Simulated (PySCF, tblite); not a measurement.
# C7H5FO: changes of charge, part 3 of 3

tblite 0.8.0 and PySCF 2.14.0. Atoms count from 0.

## 21. Changes of charge: LC-wPBE/ma-def2-TZVP

This step combines the energies above: geometries from PBE0-D3(BJ)/def2-SVP, zero-point and thermal terms from PBE0-D3(BJ)/def2-SVP.

What the job is given:

```
{"job": {"kind": "rx", "dirs": [1], "geom": {"xc": "PBE0", "basis": "def2-SVP", "d3": "d3bj", "grid": 1}, "hess": 1, "level": {"xc": "LC-wPBE", "basis": "ma-def2-TZVP"}}, "charge": 0, "multiplicity": 1}
O      3.121185     0.298929    -0.685971
C      2.289952    -0.502347    -0.340062
C      0.862430    -0.189060    -0.128195
C      0.396227     1.118200    -0.324644
C     -0.943145     1.420534    -0.131232
C     -1.810708     0.401166     0.259766
F     -3.093531     0.686083     0.443095
C     -1.374830    -0.904195     0.463189
C     -0.028961    -1.191872     0.266144
H      2.562649    -1.573558    -0.152609
H      1.113287     1.883085    -0.632218
H     -1.336739     2.428329    -0.276191
H     -2.092782    -1.666663     0.769733
H      0.338807    -2.210872     0.419338
```

Output (the driver's rows laid out field by field):

```text
ionisation and electron attachment, LC-wPBE/ma-def2-TZVP // PBE0-D3(BJ)/def2-SVP

row 1
  change                  oxidation
  charge                  1
  multiplicity            2
  vertical_ev             9.6506
  vertical_s2             0.797
  formula                 C7H5FO
  smiles                  O=C[C]1C=CC(=[F+])C=C1
  kept                    yes
  pieces                  1
  point_group             C1
  adiabatic_electronic_ev 9.4959
  adiabatic_ev            9.4527
  free_energy_ev          9.4261
  s2                      0.801
  bonds_moved             5 6 1.327 1.288; 5 7 1.391 1.424; 2 3 1.402 1.431; 2 8 1.398 1.419
  spin_on                 2 C 0.467; 5 C 0.304; 0 O 0.179; 7 C 0.162
  charge_moved            2 C 0.182; 5 C 0.146; 6 F 0.122; 0 O 0.116
  vertical_back_ev        9.2343
  relaxation_parent_ev    0.2616
  relaxation_ion_ev       0.1547
  reorganisation_ev       0.4163
```

Run time: 11 min. Hardware: 1 thread of Intel Xeon Platinum 8488C, shared host; peak memory 1.6 GiB.

Energy taken up on oxidation, or given off on reduction (eV; adiabatic with zero-point energy):

```csv
change,product,vertical,adiabatic,free energy,reorganisation,⟨S²⟩
oxidation (multiplicity 2),O=C[C]1C=CC(=[F+])C=C1,9.65,9.45,9.43,0.42,0.80
```

On oxidation to multiplicity 2 charge changes most on C2 (+0.18 e), C5 (+0.15 e), F6 (+0.12 e); the spin sits on C2 (0.47), C5 (0.30), O0 (0.18); the bond C5–F6 goes from 1.327 to 1.288 Å.

## 22. Single point (C7H5FO): PBE-D3(BJ)/aug-cc-pVDZ

Geometry: PBE0-D3(BJ)/def2-SVP.

The job, as its differences from that of step 21:

```diff
@@ -1,2 +1,2 @@
-{"job": {"kind": "rx", "dirs": [1], "geom": {"xc": "PBE0", "basis": "def2-SVP", "d3": "d3bj", "grid": 1}, "hess": 1, "level": {"xc": "LC-wPBE", "basis": "ma-def2-TZVP"}}, "charge": 0, "multiplicity": 1}
+{"job": {"kind": "sp", "xc": "PBE", "basis": "aug-cc-pVDZ", "d3": "d3bj", "grid": 2}, "charge": 0, "multiplicity": 1}
 O      3.121185     0.298929    -0.685971
```

The program printed:

```text
coarse grid: 12880 points
cycle   1  E = -444.1845159780  dE =  1.433e+00  |g| = 8.902e-01  |ddm| = 3.366e+01
cycle   2  E = -442.7124804193  dE =  1.472e+00  |g| = 2.589e+00  |ddm| = 3.049e+01
cycle   3  E = -444.3021251422  dE = -1.590e+00  |g| = 4.461e-01  |ddm| = 2.857e+01
cycle   4  E = -444.3441535263  dE = -4.203e-02  |g| = 2.026e-01  |ddm| = 3.043e+00
cycle   5  E = -444.3524773433  dE = -8.324e-03  |g| = 6.923e-02  |ddm| = 8.105e-01
cycle   6  E = -444.3535685528  dE = -1.091e-03  |g| = 2.956e-02  |ddm| = 3.491e-01
cycle   7  E = -444.3538212180  dE = -2.527e-04  |g| = 7.497e-03  |ddm| = 1.189e-01
cycle   8  E = -444.3538365062  dE = -1.529e-05  |g| = 2.916e-03  |ddm| = 4.091e-02
cycle   9  E = -444.3538379716  dE = -1.465e-06  |g| = 1.451e-03  |ddm| = 1.410e-02
final grid: 128128 points
cycle  10  E = -444.3705731556  dE = -1.197e-05  |g| = 1.847e-02  |ddm| = 8.170e-01
cycle  11  E = -444.3701233685  dE =  4.498e-04  |g| = 4.905e-02  |ddm| = 2.836e-01
cycle  12  E = -444.3706390299  dE = -5.157e-04  |g| = 7.827e-03  |ddm| = 1.565e-01
cycle  13  E = -444.3706522492  dE = -1.322e-05  |g| = 1.607e-03  |ddm| = 3.712e-02
cycle  14  E = -444.3706527157  dE = -4.665e-07  |g| = 4.054e-04  |ddm| = 5.856e-03
cycle  15  E = -444.3706527468  dE = -3.116e-08  |g| = 1.814e-04  |ddm| = 2.250e-03
cycle  16  E = -444.3706527564  dE = -9.552e-09  |g| = 3.516e-05  |ddm| = 7.023e-04
converged SCF energy = -444.3706527564
```

It took 40 s on 1 thread of Intel Xeon Platinum 8488C, shared host; peak memory 0.86 GiB.

## 23. Single point (C₇H₅FO+ (doublet)): PBE-D3(BJ)/aug-cc-pVDZ

Geometry: PBE0-D3(BJ)/def2-SVP, that of another charge or spin state.

The job, as its differences from that of step 22:

```diff
@@ -1,2 +1,2 @@
-{"job": {"kind": "sp", "xc": "PBE", "basis": "aug-cc-pVDZ", "d3": "d3bj", "grid": 2}, "charge": 0, "multiplicity": 1}
+{"job": {"kind": "sp", "xc": "PBE", "basis": "aug-cc-pVDZ", "d3": "d3bj", "grid": 2}, "charge": 1, "multiplicity": 2}
 O      3.121185     0.298929    -0.685971
```

The program printed:

```text
final grid: 128128 points
cycle   1  E = -443.9075199815  dE =  1.178e-01  |g| = 4.302e-01  |ddm| = 2.239e+00
cycle   2  E = -441.7659238058  dE =  2.142e+00  |g| = 1.789e+00  |ddm| = 5.053e+00
cycle   3  E = -443.8514030563  dE = -2.085e+00  |g| = 5.993e-01  |ddm| = 3.278e+00
cycle   4  E = -443.9443390508  dE = -9.294e-02  |g| = 3.324e-01  |ddm| = 1.286e+00
cycle   5  E = -443.9820575716  dE = -3.772e-02  |g| = 2.494e-01  |ddm| = 2.439e+00
cycle   6  E = -443.9759324781  dE =  6.125e-03  |g| = 2.767e-01  |ddm| = 2.372e+00
cycle   7  E = -443.9914687932  dE = -1.554e-02  |g| = 2.283e-01  |ddm| = 2.314e+00
cycle   8  E = -443.9795711226  dE =  1.190e-02  |g| = 2.692e-01  |ddm| = 2.345e+00
cycle   9  E = -443.9874791653  dE = -7.908e-03  |g| = 2.479e-01  |ddm| = 2.709e-01
cycle  10  E = -443.9739047765  dE =  1.357e-02  |g| = 2.758e-01  |ddm| = 2.381e+00
cycle  11  E = -443.9914310652  dE = -1.753e-02  |g| = 2.226e-01  |ddm| = 3.925e-01
...
cycle  64  E = -444.0353958529  dE = -8.680e-05  |g| = 5.610e-03  |ddm| = 3.253e-02
cycle  65  E = -444.0354126847  dE = -1.683e-05  |g| = 2.866e-03  |ddm| = 1.330e-02
cycle  66  E = -444.0354187533  dE = -6.069e-06  |g| = 6.274e-04  |ddm| = 1.665e-02
cycle  67  E = -444.0354189489  dE = -1.956e-07  |g| = 3.513e-04  |ddm| = 2.963e-03
cycle  68  E = -444.0354186248  dE =  3.241e-07  |g| = 7.320e-04  |ddm| = 3.140e-03
cycle  69  E = -444.0354189840  dE = -3.592e-07  |g| = 2.299e-04  |ddm| = 2.396e-03
cycle  70  E = -444.0354190189  dE = -3.491e-08  |g| = 8.235e-05  |ddm| = 8.036e-04
cycle  71  E = -444.0354189914  dE =  2.748e-08  |g| = 2.029e-04  |ddm| = 9.305e-04
cycle  72  E = -444.0354190230  dE = -3.154e-08  |g| = 3.078e-05  |ddm| = 1.124e-03
cycle  73  E = -444.0354190234  dE = -4.321e-10  |g| = 2.030e-05  |ddm| = 1.652e-04
converged SCF energy = -444.0354190234
```

Wall time 6.7 min (1 thread of Intel Xeon Platinum 8488C, shared host); peak memory 0.86 GiB.

## 24. Single point (C₇H₅FO): PBE-D3(BJ)/aug-cc-pVDZ

Geometry: PBE0-D3(BJ)/def2-SVP, that of another charge or spin state.

What the job is given:

```
{"job": {"kind": "sp", "xc": "PBE", "basis": "aug-cc-pVDZ", "d3": "d3bj", "grid": 2}, "charge": 0, "multiplicity": 1}
O      2.884819     0.119902    -1.191173
C      2.221404    -0.625480    -0.511054
C      0.835321    -0.244648    -0.168495
C      0.439756     1.120396    -0.339223
C     -0.837331     1.503449    -0.023076
C     -1.736273     0.507850     0.420015
F     -2.937478     0.850067     0.733155
C     -1.377544    -0.864280     0.552760
C     -0.095406    -1.236484     0.234389
H      2.593249    -1.628196    -0.206628
H      1.182062     1.842743    -0.687576
H     -1.179259     2.538417    -0.093114
H     -2.125964    -1.572839     0.915779
H      0.217135    -2.280032     0.323629
```

The program printed:

```text
coarse grid: 12880 points
cycle   1  E = -444.1699556399  dE =  1.435e+00  |g| = 9.032e-01  |ddm| = 2.839e+01
cycle   2  E = -441.6996887663  dE =  2.470e+00  |g| = 2.898e+00  |ddm| = 1.200e+01
cycle   3  E = -444.1669839395  dE = -2.467e+00  |g| = 7.646e-01  |ddm| = 9.536e+00
cycle   4  E = -444.3378835307  dE = -1.709e-01  |g| = 1.700e-01  |ddm| = 3.022e+00
cycle   5  E = -444.3352060891  dE =  2.677e-03  |g| = 1.974e-01  |ddm| = 1.180e+00
cycle   6  E = -444.3451079377  dE = -9.902e-03  |g| = 5.108e-02  |ddm| = 7.114e-01
cycle   7  E = -444.3458701514  dE = -7.622e-04  |g| = 1.611e-02  |ddm| = 1.930e-01
cycle   8  E = -444.3459357176  dE = -6.557e-05  |g| = 4.768e-03  |ddm| = 6.977e-02
cycle   9  E = -444.3459400769  dE = -4.359e-06  |g| = 2.324e-03  |ddm| = 2.585e-02
final grid: 128128 points
cycle  10  E = -444.3617848521  dE =  9.683e-07  |g| = 1.967e-02  |ddm| = 7.001e-01
cycle  11  E = -444.3612300741  dE =  5.548e-04  |g| = 5.418e-02  |ddm| = 2.514e-01
cycle  12  E = -444.3618607248  dE = -6.307e-04  |g| = 7.906e-03  |ddm| = 1.413e-01
cycle  13  E = -444.3618744521  dE = -1.373e-05  |g| = 1.550e-03  |ddm| = 3.306e-02
cycle  14  E = -444.3618749024  dE = -4.503e-07  |g| = 3.825e-04  |ddm| = 4.849e-03
cycle  15  E = -444.3618749271  dE = -2.478e-08  |g| = 2.061e-04  |ddm| = 1.729e-03
cycle  16  E = -444.3618749402  dE = -1.306e-08  |g| = 3.081e-05  |ddm| = 7.144e-04
cycle  17  E = -444.3618749404  dE = -2.115e-10  |g| = 1.480e-05  |ddm| = 1.694e-04
converged SCF energy = -444.3618749404
```

Wall time 41 s (1 thread of Intel Xeon Platinum 8488C, shared host); peak memory 0.86 GiB.

## 25. Single point (C7H5FO+ (doublet), O=C[C]1C=CC(=[F+])C=C1): PBE-D3(BJ)/aug-cc-pVDZ

Geometry: PBE0-D3(BJ)/def2-SVP.

The job, as its differences from that of step 24:

```diff
@@ -1,2 +1,2 @@
-{"job": {"kind": "sp", "xc": "PBE", "basis": "aug-cc-pVDZ", "d3": "d3bj", "grid": 2}, "charge": 0, "multiplicity": 1}
+{"job": {"kind": "sp", "xc": "PBE", "basis": "aug-cc-pVDZ", "d3": "d3bj", "grid": 2}, "charge": 1, "multiplicity": 2}
 O      2.884819     0.119902    -1.191173
```

The program printed:

```text
final grid: 128128 points
cycle   1  E = -442.2214083485  dE =  1.698e+00  |g| = 1.651e+00  |ddm| = 4.455e+00
cycle   2  E = -402.4060784747  dE =  3.982e+01  |g| = 5.480e+00  |ddm| = 2.476e+01
cycle   3  E = -441.4574796277  dE = -3.905e+01  |g| = 1.862e+00  |ddm| = 2.419e+01
cycle   4  E = -443.3610979923  dE = -1.904e+00  |g| = 1.168e+00  |ddm| = 4.998e+00
cycle   5  E = -443.7104473456  dE = -3.493e-01  |g| = 7.072e-01  |ddm| = 3.386e+00
cycle   6  E = -443.8069385952  dE = -9.649e-02  |g| = 6.008e-01  |ddm| = 2.574e+00
cycle   7  E = -443.9867131623  dE = -1.798e-01  |g| = 3.085e-01  |ddm| = 1.964e+00
cycle   8  E = -443.9063410442  dE =  8.037e-02  |g| = 4.374e-01  |ddm| = 2.379e+00
cycle   9  E = -443.9736385526  dE = -6.730e-02  |g| = 2.979e-01  |ddm| = 7.806e-01
cycle  10  E = -444.0055118337  dE = -3.187e-02  |g| = 2.160e-01  |ddm| = 4.442e-01
cycle  11  E = -444.0369813973  dE = -3.147e-02  |g| = 5.093e-02  |ddm| = 8.343e-01
cycle  12  E = -444.0339156414  dE =  3.066e-03  |g| = 8.252e-02  |ddm| = 3.881e-01
cycle  13  E = -444.0382565337  dE = -4.341e-03  |g| = 2.018e-02  |ddm| = 3.862e-01
cycle  14  E = -444.0385254953  dE = -2.690e-04  |g| = 7.441e-03  |ddm| = 1.221e-01
cycle  15  E = -444.0385198447  dE =  5.651e-06  |g| = 7.648e-03  |ddm| = 5.163e-02
cycle  16  E = -444.0385606897  dE = -4.085e-05  |g| = 2.117e-03  |ddm| = 3.145e-02
cycle  17  E = -444.0385605776  dE =  1.121e-07  |g| = 1.868e-03  |ddm| = 1.552e-02
cycle  18  E = -444.0385630827  dE = -2.505e-06  |g| = 6.179e-04  |ddm| = 1.143e-02
cycle  19  E = -444.0385633304  dE = -2.477e-07  |g| = 2.315e-04  |ddm| = 3.582e-03
cycle  20  E = -444.0385633117  dE =  1.863e-08  |g| = 3.312e-04  |ddm| = 1.545e-03
cycle  21  E = -444.0385633630  dE = -5.131e-08  |g| = 6.346e-05  |ddm| = 1.061e-03
cycle  22  E = -444.0385633655  dE = -2.507e-09  |g| = 3.343e-05  |ddm| = 4.046e-04
converged SCF energy = -444.0385633655
```

Run time: 87 s. Hardware: 1 thread of Intel Xeon Platinum 8488C, shared host; peak memory 0.86 GiB.

## 26. Single point (C₇H₅FO): PBE-D3(BJ)/aug-cc-pVDZ in dimethylsulfoxide

Geometry: PBE0-D3(BJ)/def2-SVP.

What the job is given:

```
{"job": {"kind": "sp", "xc": "PBE", "basis": "aug-cc-pVDZ", "d3": "d3bj", "grid": 2, "solvent": "dimethylsulfoxide"}, "charge": 0, "multiplicity": 1}
O      3.121185     0.298929    -0.685971
C      2.289952    -0.502347    -0.340062
C      0.862430    -0.189060    -0.128195
C      0.396227     1.118200    -0.324644
C     -0.943145     1.420534    -0.131232
C     -1.810708     0.401166     0.259766
F     -3.093531     0.686083     0.443095
C     -1.374830    -0.904195     0.463189
C     -0.028961    -1.191872     0.266144
H      2.562649    -1.573558    -0.152609
H      1.113287     1.883085    -0.632218
H     -1.336739     2.428329    -0.276191
H     -2.092782    -1.666663     0.769733
H      0.338807    -2.210872     0.419338
```

The program printed:

```text
final grid: 128128 points
cycle   1  E = -444.3777621149  dE = -2.224e-06  |g| = 8.138e-02  |ddm| = 1.448e+00
cycle   2  E = -444.3675605850  dE =  1.020e-02  |g| = 2.396e-01  |ddm| = 1.060e+00
cycle   3  E = -444.3791993941  dE = -1.164e-02  |g| = 1.198e-02  |ddm| = 6.823e-01
cycle   4  E = -444.3792319349  dE = -3.254e-05  |g| = 5.655e-03  |ddm| = 8.110e-02
cycle   5  E = -444.3792390125  dE = -7.078e-06  |g| = 1.722e-03  |ddm| = 2.526e-02
cycle   6  E = -444.3792398244  dE = -8.119e-07  |g| = 4.147e-04  |ddm| = 9.876e-03
cycle   7  E = -444.3792398632  dE = -3.878e-08  |g| = 1.448e-04  |ddm| = 2.393e-03
cycle   8  E = -444.3792398685  dE = -5.248e-09  |g| = 3.958e-05  |ddm| = 1.060e-03
converged SCF energy = -444.3792398685
```

Wall time 17 s (1 thread of Intel Xeon Platinum 8488C, shared host); peak memory 1.3 GiB.

## 27. Single point (C₇H₅FO+ (doublet), O=C[C]1C=CC(=[F+])C=C1): PBE-D3(BJ)/aug-cc-pVDZ in dimethylsulfoxide

Geometry: PBE0-D3(BJ)/def2-SVP.

What the job is given:

```
{"job": {"kind": "sp", "xc": "PBE", "basis": "aug-cc-pVDZ", "d3": "d3bj", "grid": 2, "solvent": "dimethylsulfoxide"}, "charge": 1, "multiplicity": 2}
O      2.884819     0.119902    -1.191173
C      2.221404    -0.625480    -0.511054
C      0.835321    -0.244648    -0.168495
C      0.439756     1.120396    -0.339223
C     -0.837331     1.503449    -0.023076
C     -1.736273     0.507850     0.420015
F     -2.937478     0.850067     0.733155
C     -1.377544    -0.864280     0.552760
C     -0.095406    -1.236484     0.234389
H      2.593249    -1.628196    -0.206628
H      1.182062     1.842743    -0.687576
H     -1.179259     2.538417    -0.093114
H     -2.125964    -1.572839     0.915779
H      0.217135    -2.280032     0.323629
```

The program printed:

```text
final grid: 128128 points
cycle   1  E = -444.1116526280  dE =  1.240e-02  |g| = 1.626e-01  |ddm| = 1.466e+00
cycle   2  E = -443.8071592226  dE =  3.045e-01  |g| = 7.856e-01  |ddm| = 2.460e+00
cycle   3  E = -444.1084137390  dE = -3.013e-01  |g| = 1.665e-01  |ddm| = 1.635e+00
cycle   4  E = -444.1208067800  dE = -1.239e-02  |g| = 8.165e-02  |ddm| = 1.085e+00
cycle   5  E = -444.1254604142  dE = -4.654e-03  |g| = 1.918e-02  |ddm| = 4.299e-01
cycle   6  E = -444.1255706570  dE = -1.102e-04  |g| = 1.310e-02  |ddm| = 9.869e-02
cycle   7  E = -444.1256506226  dE = -7.997e-05  |g| = 5.096e-03  |ddm| = 5.657e-02
cycle   8  E = -444.1256542166  dE = -3.594e-06  |g| = 4.219e-03  |ddm| = 1.605e-02
cycle   9  E = -444.1256599931  dE = -5.777e-06  |g| = 2.788e-03  |ddm| = 9.128e-03
cycle  10  E = -444.1256639837  dE = -3.991e-06  |g| = 1.043e-03  |ddm| = 7.899e-03
cycle  11  E = -444.1256647256  dE = -7.419e-07  |g| = 1.785e-04  |ddm| = 5.513e-03
cycle  12  E = -444.1256646994  dE =  2.615e-08  |g| = 2.600e-04  |ddm| = 1.370e-03
cycle  13  E = -444.1256647419  dE = -4.243e-08  |g| = 5.189e-05  |ddm| = 1.204e-03
cycle  14  E = -444.1256647429  dE = -1.022e-09  |g| = 1.233e-05  |ddm| = 1.966e-04
converged SCF energy = -444.1256647429
```

Wall time 41 s (1 thread of Intel Xeon Platinum 8488C, shared host); peak memory 1.3 GiB.

## 28. Changes of charge: PBE-D3(BJ)/aug-cc-pVDZ

This step combines the energies above: geometries from PBE0-D3(BJ)/def2-SVP, zero-point and thermal terms from PBE0-D3(BJ)/def2-SVP.

What the job is given:

```
{"job": {"kind": "rx", "dirs": [1], "geom": {"xc": "PBE0", "basis": "def2-SVP", "d3": "d3bj", "grid": 1}, "hess": 1, "level": {"xc": "PBE", "basis": "aug-cc-pVDZ", "d3": "d3bj", "solvents": ["dimethylsulfoxide"]}}, "charge": 0, "multiplicity": 1}
O      3.121185     0.298929    -0.685971
C      2.289952    -0.502347    -0.340062
C      0.862430    -0.189060    -0.128195
C      0.396227     1.118200    -0.324644
C     -0.943145     1.420534    -0.131232
C     -1.810708     0.401166     0.259766
F     -3.093531     0.686083     0.443095
C     -1.374830    -0.904195     0.463189
C     -0.028961    -1.191872     0.266144
H      2.562649    -1.573558    -0.152609
H      1.113287     1.883085    -0.632218
H     -1.336739     2.428329    -0.276191
H     -2.092782    -1.666663     0.769733
H      0.338807    -2.210872     0.419338
```

Output (the driver's rows laid out field by field):

```text
ionisation and electron attachment, PBE-D3(BJ)/aug-cc-pVDZ // PBE0-D3(BJ)/def2-SVP

row 1
  change                  oxidation
  charge                  1
  multiplicity            2
  vertical_ev             9.1222
  vertical_s2             0.755
  formula                 C7H5FO
  smiles                  O=C[C]1C=CC(=[F+])C=C1
  kept                    yes
  pieces                  1
  point_group             C1
  adiabatic_electronic_ev 9.0366
  adiabatic_ev            8.9934
  free_energy_ev          8.9668
  s2                      0.756
  bonds_moved             5 6 1.327 1.288; 5 7 1.391 1.424; 2 3 1.402 1.431; 2 8 1.398 1.419
  spin_on                 0 O 0.407; 2 C 0.265; 5 C 0.142; 7 C 0.123
  charge_moved            0 O 0.232; 6 F 0.11; 9 H 0.101; 2 C 0.095
  vertical_back_ev        8.7978
  relaxation_parent_ev    0.2389
  relaxation_ion_ev       0.0856
  reorganisation_ev       0.3245
  solution                solvent dimethylsulfoxide, absolute_potential_v 6.8303, solvation_parent_kj -22.55, solvation_ion_kj -228.68
```

It took 10 min on 1 thread of Intel Xeon Platinum 8488C, shared host; peak memory 1.3 GiB.

Energy taken up on oxidation, or given off on reduction (eV; adiabatic with zero-point energy):

```csv
change,product,vertical,adiabatic,free energy,reorganisation,⟨S²⟩
oxidation (multiplicity 2),O=C[C]1C=CC(=[F+])C=C1,9.12,8.99,8.97,0.32,0.76
```

On oxidation to multiplicity 2 charge changes most on O0 (+0.23 e), F6 (+0.11 e), H9 (+0.10 e); the spin sits on O0 (0.41), C2 (0.27), C5 (0.14); the bond C5–F6 goes from 1.327 to 1.288 Å; the absolute potential is 6.83 V in dimethylsulfoxide.

## 29. Summary of results

The summary covers parts 1 to 3.

| quantity | value |
| --- | --- |
| strongest single infrared mode (GFN2-xTB) | 1748 cm⁻¹, 349 km/mol |
| zero-point energy (GFN2-xTB) | 61.4 kcal/mol |
| point group | Cs |
| rotational constants (main isotopes) | 5.11, 0.98, 0.82 GHz |
| surface potential, least and greatest | -1.55 V and 1.35 V |
| ionisation energy (wB97X-D3(BJ)/ma-def2-TZVP) | vertical 9.60 eV, adiabatic 9.40 eV |
| ionisation energy (LC-wPBE/ma-def2-TZVP) | vertical 9.65 eV, adiabatic 9.45 eV |
| ionisation energy (PBE-D3(BJ)/aug-cc-pVDZ) | vertical 9.12 eV, adiabatic 8.99 eV |

In words: All 36 modes are real, so the xTB geometry is a minimum. The strongest single mode, at 1748 cm⁻¹, moves mainly C1 and O0. Unscaled tight-binding wavenumbers are off by several per cent, some by more. Its intensities can rank the bands wrongly. The optimisation took 5 steps and gained 0.031 eV; among the close pairs (by a distance rule), C5–F6 changed most, from 1.344 to 1.327 Å (PBE0/def2-SVP). At wB97X-D3(BJ)/ma-def2-TZVP, relaxation with the zero-point term after oxidation moves the energy taken up from 9.60 eV (vertical) to 9.40 eV (adiabatic, with zero-point energy).
